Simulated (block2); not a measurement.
# GeSe (Germanium monoselenide): DMRG/STO-6G

Aim: the energy change on altering one bond length of GeSe (Germanium monoselenide) at DMRG/STO-6G, from 2 runs. 

Program for the calculation: block2 0.5.4.

2 further runs of the same task are left out: 2 set aside as unsound or not needed. Runs told in other sessions of the task aren't counted.

## 1. The molecule

GeSe has 2 atoms, charge 0, and is taken as a singlet. As SMILES, `[Ge-]#[Se+]`. The bond length is the measured one.

Bond lengths: Ge1–Se2 2.135 Å.

## 2. The energy at DMRG/STO-6G

File block2_dmrg.py:

```python
import numpy as np
from pyscf import cc, dft, gto, mcscf, mp, scf
from pyblock2._pyscf.ao2mo import integrals as itg
from pyblock2.driver.core import DMRGDriver, SymmetryTypes

geom = """
Ge     0.000000     0.000000     0.000000
Se     0.000000     0.000000     2.134629
"""
mol = gto.M(
    atom=geom,
    basis="sto-6g",
    charge=0,
    spin=0,
    verbose=4,
    max_memory=2000,
)
print("basis functions                = %d" % (mol.nao))
mf = scf.RHF(mol)
mf.conv_tol = 1e-10
mf.max_cycle = 200
mf.kernel()
if not mf.converged:
    mf = mf.newton().run(mf.mo_coeff, mf.mo_occ)
print(f"reference energy               = {mf.e_tot:.10f}")
# MP2, CCSD and CCSD(T) with the same frozen core
ref = mf
pt = mp.MP2(ref, frozen=18).run()
mycc = cc.CCSD(ref, frozen=18)
mycc.max_cycle = 150
mycc.kernel()
print("E(MP2)                         = %.10f" % (pt.e_tot))
if mycc.converged:
    print(f"E(CCSD)                        = {mycc.e_tot:.10f}")
    print(f"E(CCSD(T))                     = {mycc.e_tot + mycc.ccsd_t():.10f}")
    print(f"T1 diagnostic                  = {mycc.get_t1_diagnostic():.4f}")
# a few density functionals on the same geometry and basis
ks = dft.RKS(mol, xc="blyp").set(conv_tol=1e-9, verbose=3).run()
if ks.converged:
    print("E(BLYP)                        = %.8f" % (ks.e_tot))
ks = dft.RKS(mol, xc="bhandhlyp").set(conv_tol=1e-9, verbose=3).run()
if ks.converged:
    print("E(BHLYP)                       = %.8f" % (ks.e_tot))
ks = dft.RKS(mol, xc="m062x").set(conv_tol=1e-9, verbose=3).run()
if ks.converged:
    print(f"E(M06-2X)                      = {ks.e_tot:.8f}")
# natural orbitals of MP2 give a compact matrix product state
occ_no, mo = mcscf.addons.make_natural_orbitals(mp.MP2(mf, frozen=18).run())
mf.mo_coeff = mo
ncas, n_elec, spin, ecore, h1e, g2e, orb_sym = itg.get_rhf_integrals(mf, ncore=18, ncas=18, pg_symm=False, g2e_symm=8)
dmrg = DMRGDriver(scratch="./tmp", symm_type=SymmetryTypes.SU2, stack_mem=1500 << 20, n_threads=1)
dmrg.initialize_system(n_sites=ncas, n_elec=n_elec, spin=spin, orb_sym=orb_sym)
mpo = dmrg.get_qc_mpo(h1e=h1e, g2e=g2e, ecore=ecore, iprint=0)
occs = np.array([1.9] * 15 + [0.1] * 3)
psi = dmrg.get_random_mps(tag="GS", bond_dim=25, nroots=1, occs=occs)
bond_dims = [25] * 2 + [50] * 2 + [100] * 2 + [200] * 3
noises = [0.001] * 2 + [0.0001] * 2 + [0.0001] * 2 + [1e-05] * 3 + [0]
thrds = [1e-07] * 9
e = dmrg.dmrg(mpo, psi, n_sweeps=15, tol=1e-07, bond_dims=bond_dims, noises=noises, thrds=thrds, iprint=2)
ms, dws, es = dmrg.get_dmrg_results()
print("DW                             = %.3e" % (dws[-1]))
print("E(final)                       = %.10f" % (e))
csf, coef = dmrg.get_csf_coefficients(psi, cutoff=0.08, iprint=1)
print(f"leading coefficient squared    = {np.max(np.abs(coef)) ** 2:.4f}")
# FCI check
ci = mcscf.CASCI(mf, 18, (15, 15))
ci.fix_spin_(ss=0)
ci.fcisolver.conv_tol = 1e-10
ci.fcisolver.max_cycle = 200
ci.kernel()
print("exact diagonalisation          = %.10f" % (ci.e_tot))
```

Run with:

```bash
$ python block2_dmrg.py
```

What it wrote:

```text
[INPUT] verbose = 4
[INPUT] num. atoms = 2
[INPUT] num. electrons = 66
[INPUT] charge = 0
[INPUT] spin (= nelec alpha-beta = 2S) = 0
[INPUT] symmetry False subgroup None
[INPUT] Mole.unit = angstrom
[INPUT] Symbol           X                Y                Z      unit          X                Y                Z       unit  Magmom
[INPUT]  1 Ge     0.000000000000   0.000000000000   0.000000000000 AA    0.000000000000   0.000000000000   0.000000000000 Bohr   0.0
[INPUT]  2 Se     0.000000000000   0.000000000000   2.134629000000 AA    0.000000000000   0.000000000000   4.033864187554 Bohr   0.0

nuclear repulsion = 269.716566898023
number of shells = 16
number of NR pGTOs = 216
number of NR cGTOs = 36
basis = sto-6g
ecp = {}
CPU time:         0.33
basis functions                = 36

******** <class 'pyscf.scf.hf.RHF'> ********
method = RHF
initial guess = minao
damping factor = 0
level_shift factor = 0
DIIS = <class 'pyscf.scf.diis.CDIIS'>
diis_start_cycle = 1
diis_space = 8
diis_damp = 0
SCF conv_tol = 1e-10
SCF conv_tol_grad = None
SCF max_cycles = 200
direct_scf = True
direct_scf_tol = 1e-13
chkfile to save SCF result = tmpgod95utf
max_memory 2000 MB (current use 108 MB)
Set gradient conv threshold to 1e-05
Initial guess from minao.
init E= -4446.84527979612
  HOMO = -0.608943798955731  LUMO = -0.337930033461343  gap/eV = 7.37466
[... 94 lines left out ...]
converged SCF energy = -4454.58477632644
[... 47 lines left out ...]
 --> Site =   16-  17 .. Mmps =   16 Ndav =   4 E =  -4452.0111465484 Error = 1.05e-20 FLOPS = 3.69e+08 Tdav = 0.00 T = 0.00
[... 25 lines left out ...]
 <-- Site =    0-   1 .. Mmps =   13 Ndav =   2 E =  -4452.0424177071 Error = 6.62e-21 FLOPS = 2.31e+08 Tdav = 0.00 T = 0.00
[... 25 lines left out ...]
 --> Site =   16-  17 .. Mmps =   17 Ndav =   1 E =  -4452.0511735038 Error = 1.64e-20 FLOPS = 5.34e+08 Tdav = 0.00 T = 0.00
[... 25 lines left out ...]
 <-- Site =    0-   1 .. Mmps =   12 Ndav =   1 E =  -4452.0527393515 Error = 2.56e-21 FLOPS = 3.36e+08 Tdav = 0.00 T = 0.00
[... 25 lines left out ...]
 --> Site =   16-  17 .. Mmps =   17 Ndav =   1 E =  -4452.0528512682 Error = 7.90e-22 FLOPS = 1.21e+09 Tdav = 0.00 T = 0.00
[... 25 lines left out ...]
 <-- Site =    0-   1 .. Mmps =   12 Ndav =   1 E =  -4452.0528768278 Error = 2.02e-21 FLOPS = 4.94e+08 Tdav = 0.00 T = 0.00
[... 25 lines left out ...]
 --> Site =   16-  17 .. Mmps =   18 Ndav =   1 E =  -4452.0528781085 Error = 9.18e-23 FLOPS = 6.55e+08 Tdav = 0.00 T = 0.01
[... 25 lines left out ...]
 <-- Site =    0-   1 .. Mmps =   12 Ndav =   1 E =  -4452.0528783919 Error = 9.28e-22 FLOPS = 4.72e+08 Tdav = 0.00 T = 0.00
[... 25 lines left out ...]
 --> Site =   16-  17 .. Mmps =   18 Ndav =   1 E =  -4452.0528784086 Error = 6.78e-23 FLOPS = 7.22e+08 Tdav = 0.00 T = 0.01
[... 20 lines left out ...]
 <-- Site =    5-   6 .. Mmps =  158 Ndav =   1 E =  -4452.0528784336 Error = 7.53e-21 FLOPS = 1.34e+10 Tdav = 0.03 T = 0.26
 <-- Site =    4-   5 .. Mmps =  106 Ndav =   1 E =  -4452.0528784336 Error = 1.93e-21 FLOPS = 1.08e+10 Tdav = 0.01 T = 0.14
 <-- Site =    3-   4 .. Mmps =   69 Ndav =   1 E =  -4452.0528784336 Error = 5.56e-21 FLOPS = 5.61e+09 Tdav = 0.00 T = 0.06
 <-- Site =    2-   3 .. Mmps =   31 Ndav =   1 E =  -4452.0528784336 Error = 2.83e-21 FLOPS = 2.47e+09 Tdav = 0.00 T = 0.02
 <-- Site =    1-   2 .. Mmps =   10 Ndav =   1 E =  -4452.0528784336 Error = 3.35e-21 FLOPS = 7.53e+08 Tdav = 0.00 T = 0.01
 <-- Site =    0-   1 .. Mmps =    3 Ndav =   1 E =  -4452.0528784336 Error = 9.24e-22 FLOPS = 3.44e+07 Tdav = 0.00 T = 0.00
[... 6 lines left out ...]
 | Teff = 4.065 | Tprt = 0.000 | Teig = 0.953 | Tblk = 5.083 | Tmve = 0.454 | Tdm = 0.001 | Tsplt = 0.030 | Tsvd = 0.000 | Torth = 0.000

DW                             = 3.599e-10
E(final)                       = -4452.0528784336
DTRIE T =      0.002
Number of CSF =          7 (cutoff =      0.08)
Sum of weights of included CSF =    0.946437881052042

CSF          0 222222222222222000  =   -0.938080955762518
CSF          1 222222222222220200  =    0.121965698952706
CSF          2 222222222222202020  =    0.121963607655757
CSF          3 2222222222222+-+-0  =    0.112784982900791
CSF          4 2222222222222++--0  =   -0.101021403269943
CSF          5 22222222222222+-00  =    0.082966728267587
CSF          6 2222222222222+20-0  =   -0.082957783771654
leading coefficient squared    = 0.8800

******** <class 'pyscf.mcscf.casci.CASCI'> ********
CAS (15e+15e, 18o), ncore = 18, nvir = 0
natorb = False
canonicalization = True
sorting_mo_energy = False
max_memory 2000 MB (current use 721 MB)
******** <class 'pyscf.fci.addons.SpinPenaltyFCISolver'> ********
max. cycles = 200
conv_tol = 1e-10
davidson only = True
linear dependence = 1e-12
level shift = 0.001
max iter space = 12
max_memory 2000 MB
nroots = 1
pspace_size = 400
spin = None
Density matrix diagonal elements [1.99999784 1.99999784 1.99999131 1.99999131 1.99998814 1.99989756
 1.99989756 1.99981327 1.99981327 1.99955265 1.99796442 1.96936538
 1.95710042 1.92030135 1.92030135 0.09982454 0.09982454 0.03637727]
CASCI converged
CASCI E = -4452.05287843786  E(CI) = -275.316642106845  S^2 = 0.0000000
exact diagonalisation          = -4452.0528784379
```

Wall time 54 s (1 thread of Intel Xeon 6975P-C (Granite Rapids), shared host); peak memory 0.72 GiB.

## 3. The distorted shape: a single-point energy at DMRG/STO-6G

File dmrg.py:

```python
import numpy as np
from pyscf import cc, dft, gto, lo, mcscf, mp, scf
from pyblock2._pyscf.ao2mo import integrals as itg
from pyblock2.driver.core import DMRGDriver, SymmetryTypes
from scipy.stats import linregress

geom = [
    ("Ge", (0.000000, 0.000000, -0.320171)),
    ("Se", (0.000000, 0.000000, 2.134629)),
]
mol = gto.M(
    atom=geom,
    basis="sto-6g",
    charge=0,
    verbose=4,
)
print("nao: %d" % (mol.nao))
mf = scf.RHF(mol)
mf.conv_tol = 1e-10
mf.max_cycle = 200
mf.kernel()
if not mf.converged:
    mf = mf.newton().run(mf.mo_coeff, mf.mo_occ)
print("reference energy: %.10f" % (mf.e_tot))
# MP2, CCSD and CCSD(T) with the same frozen core
ref = mf
pt = mp.MP2(ref, frozen=18).run()
mycc = cc.CCSD(ref, frozen=18)
mycc.max_cycle = 150
mycc.kernel()
print(f"MP2 total energy: {pt.e_tot:.10f}")
if mycc.converged:
    print(f"CCSD total energy: {mycc.e_tot:.10f}")
    print("CCSD(T) total energy: %.10f" % (mycc.e_tot + mycc.ccsd_t()))
    print(f"T1 diagnostic: {mycc.get_t1_diagnostic():.4f}")
# a few density functionals on the same geometry and basis
ks = dft.RKS(mol, xc="blyp").set(conv_tol=1e-9, verbose=3).run()
if ks.converged:
    print(f"E(BLYP): {ks.e_tot:.8f}")
ks = dft.RKS(mol, xc="bhandhlyp").set(conv_tol=1e-9, verbose=3).run()
if ks.converged:
    print(f"E(BHLYP): {ks.e_tot:.8f}")
ks = dft.RKS(mol, xc="m062x").set(conv_tol=1e-9, verbose=3).run()
if ks.converged:
    print(f"E(M06-2X): {ks.e_tot:.8f}")
# localise doubly occupied and virtual orbitals apart
mo = mf.mo_coeff.copy()
for a, b in ((18, 33), (33, 36)):
    if b - a > 1:
        mo[:, a:b] = lo.PM(mol, mo[:, a:b]).kernel()
mf.mo_coeff = mo
ncas, n_elec, spin, ecore, h1e, g2e, orb_sym = itg.get_rhf_integrals(mf, ncore=18, ncas=18, pg_symm=False, g2e_symm=1)
driver = DMRGDriver(scratch="./tmp", symm_type=SymmetryTypes.SU2, stack_mem=1500 << 20, n_threads=1)
# orbital ordering
idx = driver.orbital_reordering(h1e, g2e, method="fiedler")
print("orbital order:", idx.tolist())
h1e = h1e[np.ix_(idx, idx)]
g2e = g2e[np.ix_(idx, idx, idx, idx)]
orb_sym = np.array(orb_sym)[idx]
driver.initialize_system(n_sites=ncas, n_elec=n_elec, spin=spin, orb_sym=orb_sym)
mpo = driver.get_qc_mpo(h1e=h1e, g2e=g2e, ecore=ecore, iprint=0)
occs = np.array([1.8] * 15 + [0.2] * 3)[idx]
ket = driver.get_random_mps(tag="GS", bond_dim=100, nroots=1, occs=occs)
bond_dims = [100] * 2 + [200] * 3 + [400] * 4
noises = [0.0001] * 2 + [0.0001] * 3 + [1e-05] * 4 + [0]
thrds = [1e-08] * 9
e = driver.dmrg(mpo, ket, n_sweeps=15, tol=1e-06, bond_dims=bond_dims, noises=noises, thrds=thrds, iprint=1)
ms, dws, es = driver.get_dmrg_results()
print("DW: %.3e" % (dws[-1]))
print(f"E(final): {e:.10f}")
dm1 = driver.get_1pdm(ket)
print("occupation numbers:", np.round(np.linalg.eigvalsh(dm1)[::-1], 5).tolist())
c_act = mf.mo_coeff[:, 18:36][:, idx]
dm_ao = c_act @ dm1 @ c_act.T + 2 * mf.mo_coeff[:, :18] @ mf.mo_coeff[:, :18].T
print("dipole / D:", np.round(scf.hf.dip_moment(mol, dm_ao, verbose=0), 4).tolist())
print(f"max block entropy: {max(driver.get_bipartite_entanglement(ket)):.4f}")
csf, coef = driver.get_csf_coefficients(ket, cutoff=0.08, iprint=1)
print("c0^2: %.4f" % (np.max(np.abs(coef)) ** 2))
# reverse schedule: lower the bond dimension without noise and extrapolate in the discarded weight
ket = driver.adjust_mps(ket, dot=2)[0]
back = [360, 300, 240, 180]
driver.dmrg(mpo, ket, n_sweeps=4 * len(back), tol=0, bond_dims=[m for m in back for _ in range(4)], noises=[0] * (4 * len(back)), thrds=[1e-9] * (4 * len(back)), iprint=1)
ms, dws, es = driver.get_dmrg_results()
ms, dws, es = ms[3::4], dws[3::4], np.array(es)[3::4, 0]
fit = linregress(dws, es)
print("bond dimensions:", np.round(ms, 1).tolist())
print("DW(M):", np.round(dws, 12).tolist())
print("E(M):", np.round(es, 9).tolist())
print(f"extrapolated energy: {fit.intercept:.8f}")
print("extrapolation error: %.3e" % (abs(fit.intercept - es.min()) / 5))
# FCI check
ci = mcscf.CASCI(mf, 18, (15, 15))
ci.fix_spin_(ss=0)
ci.fcisolver.conv_tol = 1e-10
ci.fcisolver.max_cycle = 200
ci.kernel()
print("exact diagonalisation: %.10f" % (ci.e_tot))
```

Run with:

```bash
$ python dmrg.py
```

What it wrote:

```text
[INPUT] verbose = 4
[INPUT] num. atoms = 2
[INPUT] num. electrons = 66
[INPUT] charge = 0
[INPUT] spin (= nelec alpha-beta = 2S) = 0
[INPUT] symmetry False subgroup None
[INPUT] Mole.unit = angstrom
[INPUT] Symbol           X                Y                Z      unit          X                Y                Z       unit  Magmom
[INPUT]  1 Ge     0.000000000000   0.000000000000  -0.320171000000 AA    0.000000000000   0.000000000000  -0.605035503028 Bohr   0.0
[INPUT]  2 Se     0.000000000000   0.000000000000   2.134629000000 AA    0.000000000000   0.000000000000   4.033864187554 Bohr   0.0

nuclear repulsion = 234.538376031025
number of shells = 16
number of NR pGTOs = 216
number of NR cGTOs = 36
basis = sto-6g
ecp = {}
CPU time:         0.56
nao: 36

******** <class 'pyscf.scf.hf.RHF'> ********
method = RHF
initial guess = minao
damping factor = 0
level_shift factor = 0
DIIS = <class 'pyscf.scf.diis.CDIIS'>
diis_start_cycle = 1
diis_space = 8
diis_damp = 0
SCF conv_tol = 1e-10
SCF conv_tol_grad = None
SCF max_cycles = 200
direct_scf = True
direct_scf_tol = 1e-13
chkfile to save SCF result = tmp740zfboi
max_memory 1800 MB (current use 133 MB)
Set gradient conv threshold to 1e-05
[... 1 set-up line as earlier in the session ...]
init E= -4446.49312398146
  HOMO = -0.616931405751574  LUMO = -0.344037344271642  gap/eV = 7.42583
[... 23 lines left out ...]
converged SCF energy = -4451.8923516336
reference energy: -4451.8923516336
[... 22 lines left out ...]
Init t2, MP2 energy = -4451.9843210659  E_corr(MP2) -0.0919694322983347
[... 13 lines left out ...]
CCSD converged
[... 1 line left out ...]
MP2 total energy: -4451.9843210642
CCSD total energy: -4451.9869409602
[... 1 line left out ...]
CCSD(T) total energy: -4452.0050198667
[... 10 lines left out ...]
SCF not converged.
SCF energy = -4454.14174700408
[... 9 lines left out ...]
converged SCF energy = -4454.75405378483
[... 10 lines left out ...]
converged SCF energy = -4454.51434656814
[... 50 lines left out ...]
WARN: Initial orbitals are close to convergence. Adding a small perturbation.
[... 38 lines left out ...]
E(final): -4452.0054389754
[... 1 line left out ...]
dipole / D: [-0.0, 0.0, -2.1477]
[... 3 lines left out ...]
Sum of weights of included CSF =    0.951976022242372
[... 40 lines left out ...]
Sweep =    8 | Direction =  forward | Bond dimension =  240 | Noise =  0.00e+00 | Dav threshold =  1.00e-09
Time elapsed =     83.010 | E =   -4452.0054389777 | DE = 0.00e+00 | DW = 1.78745e-13

Sweep =    9 | Direction = backward | Bond dimension =  240 | Noise =  0.00e+00 | Dav threshold =  1.00e-09
Time elapsed =     89.000 | E =   -4452.0054389777 | DE = 1.42e-12 | DW = 1.32659e-17

Sweep =   10 | Direction =  forward | Bond dimension =  240 | Noise =  0.00e+00 | Dav threshold =  1.00e-09
Time elapsed =     95.057 | E =   -4452.0054389777 | DE = 1.14e-13 | DW = 1.47147e-16

Sweep =   11 | Direction = backward | Bond dimension =  240 | Noise =  0.00e+00 | Dav threshold =  1.00e-09
Time elapsed =    100.926 | E =   -4452.0054389777 | DE = -5.68e-14 | DW = 1.66327e-17

Sweep =   12 | Direction =  forward | Bond dimension =  180 | Noise =  0.00e+00 | Dav threshold =  1.00e-09
Time elapsed =    105.815 | E =   -4452.0054389777 | DE = 0.00e+00 | DW = 1.14453e-11

Sweep =   13 | Direction = backward | Bond dimension =  180 | Noise =  0.00e+00 | Dav threshold =  1.00e-09
Time elapsed =    109.803 | E =   -4452.0054389776 | DE = 8.20e-11 | DW = 1.47090e-17

Sweep =   14 | Direction =  forward | Bond dimension =  180 | Noise =  0.00e+00 | Dav threshold =  1.00e-09
Time elapsed =    113.854 | E =   -4452.0054389776 | DE = 1.14e-13 | DW = 3.50573e-16

Sweep =   15 | Direction = backward | Bond dimension =  180 | Noise =  0.00e+00 | Dav threshold =  1.00e-09
Time elapsed =    117.857 | E =   -4452.0054389776 | DE = -1.14e-13 | DW = 8.55699e-17

bond dimensions: [360, 300, 240, 180]
DW(M): [0.0, 0.0, 0.0, 0.0]
E(M): [-4452.005438978, -4452.005438978, -4452.005438978, -4452.005438978]
extrapolated energy: -4452.00543898
extrapolation error: 1.273e-12

******** <class 'pyscf.mcscf.casci.CASCI'> ********
CAS (15e+15e, 18o), ncore = 18, nvir = 0
natorb = False
canonicalization = True
sorting_mo_energy = False
max_memory 1800 MB (current use 969 MB)
******** <class 'pyscf.fci.addons.SpinPenaltyFCISolver'> ********
max. cycles = 200
conv_tol = 1e-10
davidson only = True
linear dependence = 1e-12
level shift = 0.001
max iter space = 12
max_memory 1800 MB
nroots = 1
pspace_size = 400
spin = None
Density matrix diagonal elements [1.99988725 1.9999742  1.9999742  1.99999828 1.99999828 1.99527353
 1.9998889  1.9998889  1.9998713  1.9998713  1.99971171 1.94877233
 1.93897938 1.85822817 1.85822817 0.16207712 0.16207712 0.07729991]
CASCI converged
CASCI E = -4452.00543897784  E(CI) = -268.011042874003  S^2 = 0.0000000
exact diagonalisation: -4452.0054389778
```

It took 4.1 min on 1 thread of Intel Xeon 6975P-C (Granite Rapids), shared host; peak memory 1.9 GiB.

## 4. Outcome

At DMRG/STO-6G, 18 core orbitals frozen:

```
                                                                quantity           value
                                        run 1, DMRG/STO-6G: total energy  -4452.05288 Eh
                      run 1, DMRG/STO-6G: T1 diagnostic of the CCSD step           0.022
                                           distorted shape: total energy  -4452.00544 Eh
distorted shape: dipole moment (of the density that the program reports)          2.15 D
                         distorted shape: T1 diagnostic of the CCSD step           0.042
     energy change with the Ge1–Se2 bond stretched from 2.135 to 2.455 Å        1.291 eV
```

In words: With the Ge1–Se2 bond stretched from 2.135 to 2.455 Å the energy rises by 1.29 eV (125 kJ/mol). The first shape isn't relaxed at this level, so the change isn't measured from a minimum. The minimal basis adds a large error of its own. The T1 diagnostic (run 1, DMRG/STO-6G) of 0.022 is above the customary mark for such species, so a single reference may not serve. The T1 diagnostic (distorted shape) of 0.042 is above the customary mark for such species, so a single reference may not serve.
